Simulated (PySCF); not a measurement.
**C₃H₈B−: NMR shifts and electronic excitations in gas and solvents**

Aim: compute the NMR shifts and electronic excitations of C₃H₈B− (`[BH3-]CC=C`), and see what a dielectric continuum does where one was used.

The runs use PySCF 2.14.0, with density-fitted response routines of our own; the level of theory stands in each step. All values are computed, except where a source is named. Atoms count from 0, in the outputs and in this text.

## 1. The molecule as given

12 atoms, charge -1, multiplicity 1; geometry from: GFN2-xTB. The atoms were then displaced at random by about 0.01 Å, so the start is not that level's minimum.

Bonds of the start (Å): B0–C1 1.71, C1–C2 1.47, C2–C3 1.30, B0–H4 1.20, B0–H5 1.23, B0–H6 1.20, C1–H7 1.11, C1–H8 1.12, C2–H9 1.07, C3–H10 1.08, C3–H11 1.11.

## 2. Optimising the geometry at PBE0-D3(BJ)/def2-SVP

Job settings and geometry (Å):

```
{"job": {"xc": "PBE0", "basis": "def2-SVP", "d3": "d3bj", "grid": 1, "shake": 0.01, "kind": "geom"}, "charge": -1, "multiplicity": 1}
B      1.483500    -0.497960    -0.509610
C      0.460440     0.615160     0.299550
C     -0.959010     0.365380    -0.013130
C     -1.806250    -0.200350     0.789680
H      2.618310    -0.211910    -0.239420
H      1.302480    -0.354600    -1.721590
H      1.216820    -1.614000    -0.168820
H      0.768300     1.628260    -0.034700
H      0.645580     0.550950     1.397440
H     -1.247320     0.624950    -1.005760
H     -1.603420    -0.501000     1.811670
H     -2.839740    -0.433150     0.473930
```

Run with:

```sh
$ OMP_NUM_THREADS=1 python probes_run.py task.json out
```

This one command runs all jobs of the session in turn.

Output:

```text
step   0  E = -143.67646147  max force = 0.060751
step   1  E = -143.68365655  max force = 0.007066
step   2  E = -143.68406799  max force = 0.002228
step   3  E = -143.68406921  max force = 0.002596
step   4  E = -143.68412844  max force = 0.000924
step   5  E = -143.68413555  max force = 0.000285
optimisation converged
```

Run time: 22 s. Hardware: 1 thread of Arm Neoverse N1, shared host; peak memory 0.4 GiB.

Step by step:

| step | energy from step 0 (eV) | largest force component (eV/Å) |
| --- | --- | --- |
| 0 | 0.0000 | 3.1239 |
| 1 | -0.1958 | 0.3633 |
| 2 | -0.2070 | 0.1146 |
| 3 | -0.2070 | 0.1335 |
| 4 | -0.2086 | 0.0475 |
| 5 | -0.2088 | 0.0147 |

Close pairs (by a distance rule), those that changed most:

| bond | before (Å) | after (Å) | change (Å) |
| --- | --- | --- | --- |
| B0–H6 | 1.197 | 1.248 | +0.051 |
| B0–H4 | 1.201 | 1.251 | +0.050 |
| B0–C1 | 1.715 | 1.666 | -0.049 |
| C2–C3 | 1.297 | 1.343 | +0.046 |
| C2–H9 | 1.066 | 1.102 | +0.036 |
| B0–H5 | 1.234 | 1.253 | +0.019 |
| C3–H10 | 1.084 | 1.097 | +0.012 |
| C3–H11 | 1.105 | 1.096 | -0.010 |

The end geometry stands in the next job.

```
                         at the end point                 value
  point group (found at 0.08 Å tolerance)                    C1
rotational constants (GHz, main isotopes)  20.538, 4.045, 3.929
```

## 3. Shielding tensors: PBE0/pcSseg-1 in chloroform

Job settings and geometry (Å):

```
{"job": {"kind": "nmr", "xc": "PBE0", "basis": "pcSseg-1", "solvent": "chloroform", "pop": true}, "charge": -1, "multiplicity": 1}
B      1.248814    -1.167008    -0.870177
C      0.280464    -0.311782     0.181619
C     -1.159811    -0.550432    -0.050238
C     -2.052012    -1.131669     0.768118
H      2.443602    -0.851323    -0.676949
H      0.940443    -0.886799    -2.051670
H      1.109017    -2.394402    -0.692807
H      0.491168     0.764410     0.018475
H      0.534634    -0.537512     1.235027
H     -1.515745    -0.254512    -1.049928
H     -1.762976    -1.472665     1.769802
H     -3.085924    -1.321516     0.458290
```

With the program's defaults for keys left out, this is: GIAO PBE0/pcSseg-1 NMR shielding, non-relativistic, IEF-PCM chloroform.

Output:

```text
coarse grid: 9304 points
cycle   1  E = -143.7235866215  dE = -2.250e-02  |g| = 5.014e-01  |ddm| = 2.806e+00
cycle   2  E = -143.7162158829  dE =  7.371e-03  |g| = 5.532e-01  |ddm| = 1.295e+00
cycle   3  E = -143.8131220165  dE = -9.691e-02  |g| = 7.360e-02  |ddm| = 6.614e-01
cycle   4  E = -143.8143296175  dE = -1.208e-03  |g| = 2.671e-02  |ddm| = 7.139e-02
cycle   5  E = -143.8144959862  dE = -1.664e-04  |g| = 8.121e-03  |ddm| = 2.328e-02
cycle   6  E = -143.8145122087  dE = -1.622e-05  |g| = 1.562e-03  |ddm| = 6.537e-03
cycle   7  E = -143.8145127728  dE = -5.641e-07  |g| = 1.843e-04  |ddm| = 1.394e-03
final grid: 87808 points
cycle   8  E = -143.8388622707  dE = -2.126e-05  |g| = 5.655e-03  |ddm| = 1.992e-02
cycle   9  E = -143.8388604879  dE =  1.783e-06  |g| = 6.224e-03  |ddm| = 1.117e-02
cycle  10  E = -143.8388713573  dE = -1.087e-05  |g| = 6.694e-04  |ddm| = 5.974e-03
cycle  11  E = -143.8388714663  dE = -1.090e-07  |g| = 1.378e-04  |ddm| = 5.740e-04
cycle  12  E = -143.8388714710  dE = -4.618e-09  |g| = 4.731e-05  |ddm| = 1.459e-04
cycle  13  E = -143.8388714715  dE = -5.502e-10  |g| = 8.290e-06  |ddm| = 3.986e-05
converged SCF energy = -143.8388714715

GIAO shielding tensors (ppm)
atom      isotropic    diamagn.    paramagn.     s11        s22        s33       span
  0 B      135.553     183.910     -48.357    125.477    130.336    150.846     25.369
  1 C      152.740     245.569     -92.828    133.949    149.968    174.304     40.355
  2 C       18.140     255.629    -237.489   -116.632     22.333    148.718    265.350
  3 C       80.962     254.623    -173.661    -22.409    114.105    151.191    173.600
  4 H       30.555      29.525       1.031     28.636     28.961     34.068      5.432
  5 H       30.709      29.587       1.122     28.866     29.663     33.599      4.733
  6 H       30.985      29.592       1.392     28.808     30.123     34.023      5.216
  7 H       30.010      31.001      -0.991     26.485     28.749     34.797      8.311
  8 H       30.094      31.686      -1.592     26.924     29.846     33.512      6.588
  9 H       24.861      31.748      -6.887     21.826     24.634     28.124      6.298
 10 H       26.663      31.373      -4.710     24.046     25.734     30.210      6.163
 11 H       26.847      29.334      -2.486     23.983     25.568     30.992      7.009
```

Run time: 10 s. Hardware: 1 thread of Arm Neoverse N1, shared host; peak memory 0.55 GiB.

Shifts follow as δ = σ(reference) − σ, with reference shieldings (ppm) from runs at the same level and on the same kind of geometry: ¹H TMS 31.25, ¹³C TMS 185.2, ¹¹B BF3·OEt2 101.2. The references are single molecules in the same continuum. Atoms listed in one row are averaged.

```
     atoms                                 environment  σ (ppm)  δ (ppm)
        C2                                   alkene CH     18.1    167.0
        C3                        terminal =CH2 carbon     81.0    104.2
        C1                 allylic sp3 CH2 bonded to B    152.7     32.4
        H9                    hydrogen on an alkene CH    24.86     6.39
       H10          hydrogen on a terminal =CH2 carbon    26.66     4.58
       H11          hydrogen on a terminal =CH2 carbon    26.85     4.40
    H7, H8  hydrogen on an allylic sp3 CH2 bonded to B    30.05     1.19
H4, H5, H6             hydrogen on a boron bonded to C    30.75     0.50
        B0                      boron bonded to C, 3 H    135.6    -34.4
```

The run also stored atomic charges by several schemes (e):

```
atoms  Mulliken    IAO  Hirshfeld  ESP fit
   B0     -0.10  -0.48      -0.20     0.10
   C1     -0.33  -0.37      -0.16     0.06
   C2     -0.24  -0.09      -0.05    -0.09
   C3     -0.26  -0.40      -0.17    -0.70
```

Mayer bond orders: B0–C1 0.87, C1–C2 1.08, C2–C3 1.93.

## 4. NMR shieldings: PBE0/pcSseg-1 in dichloromethane

Same as in step 3 but for these lines:

```diff
@@ -1,2 +1,2 @@
-{"job": {"kind": "nmr", "xc": "PBE0", "basis": "pcSseg-1", "solvent": "chloroform", "pop": true}, "charge": -1, "multiplicity": 1}
+{"job": {"kind": "nmr", "xc": "PBE0", "basis": "pcSseg-1", "solvent": "dichloromethane", "pop": false}, "charge": -1, "multiplicity": 1}
 B      1.248814    -1.167008    -0.870177
```

Method: GIAO PBE0/pcSseg-1 NMR shielding, non-relativistic, IEF-PCM dichloromethane.

Output:

```text
coarse grid: 9304 points
cycle   1  E = -143.7345010754  dE = -3.337e-02  |g| = 4.985e-01  |ddm| = 2.806e+00
cycle   2  E = -143.7291030712  dE =  5.398e-03  |g| = 5.444e-01  |ddm| = 1.269e+00
cycle   3  E = -143.8230033971  dE = -9.390e-02  |g| = 7.026e-02  |ddm| = 6.422e-01
cycle   4  E = -143.8240932904  dE = -1.090e-03  |g| = 2.607e-02  |ddm| = 6.808e-02
cycle   5  E = -143.8242518869  dE = -1.586e-04  |g| = 7.896e-03  |ddm| = 2.250e-02
cycle   6  E = -143.8242671754  dE = -1.529e-05  |g| = 1.529e-03  |ddm| = 6.330e-03
cycle   7  E = -143.8242677185  dE = -5.431e-07  |g| = 1.730e-04  |ddm| = 1.372e-03
final grid: 87808 points
cycle   8  E = -143.8486059081  dE = -2.134e-05  |g| = 5.628e-03  |ddm| = 1.991e-02
cycle   9  E = -143.8486043013  dE =  1.607e-06  |g| = 6.154e-03  |ddm| = 1.104e-02
cycle  10  E = -143.8486149239  dE = -1.062e-05  |g| = 6.503e-04  |ddm| = 5.846e-03
cycle  11  E = -143.8486150263  dE = -1.024e-07  |g| = 1.356e-04  |ddm| = 5.535e-04
cycle  12  E = -143.8486150308  dE = -4.500e-09  |g| = 4.752e-05  |ddm| = 1.463e-04
cycle  13  E = -143.8486150314  dE = -5.552e-10  |g| = 8.214e-06  |ddm| = 3.960e-05
converged SCF energy = -143.8486150314

GIAO shielding tensors (ppm)
atom      isotropic    diamagn.    paramagn.     s11        s22        s33       span
  0 B      135.650     184.058     -48.408    125.560    130.410    150.980     25.419
  1 C      153.488     245.684     -92.196    135.035    150.313    175.117     40.082
  2 C       18.917     255.742    -236.826   -115.392     23.111    149.030    264.422
  3 C       79.769     254.640    -174.870    -24.218    111.875    151.651    175.869
  4 H       30.591      29.601       0.990     28.674     28.992     34.107      5.433
  5 H       30.748      29.670       1.078     28.924     29.705     33.615      4.691
  6 H       31.053      29.703       1.350     28.901     30.185     34.072      5.171
  7 H       29.996      30.970      -0.974     26.448     28.705     34.836      8.389
  8 H       30.089      31.659      -1.571     26.899     29.806     33.561      6.662
  9 H       24.864      31.711      -6.846     21.883     24.591     28.119      6.237
 10 H       26.579      31.260      -4.681     23.917     25.677     30.144      6.227
 11 H       26.738      29.215      -2.476     23.889     25.465     30.862      6.973
```

Run time: 8.4 s. Hardware: 1 thread of Arm Neoverse N1, shared host; peak memory 0.55 GiB.

In short: δ C2 166.4, C3 105.6, C1 31.8, B0 -34.4, H9 6.38, H10 4.66 ppm.

(Continued in part 2 of 2.)
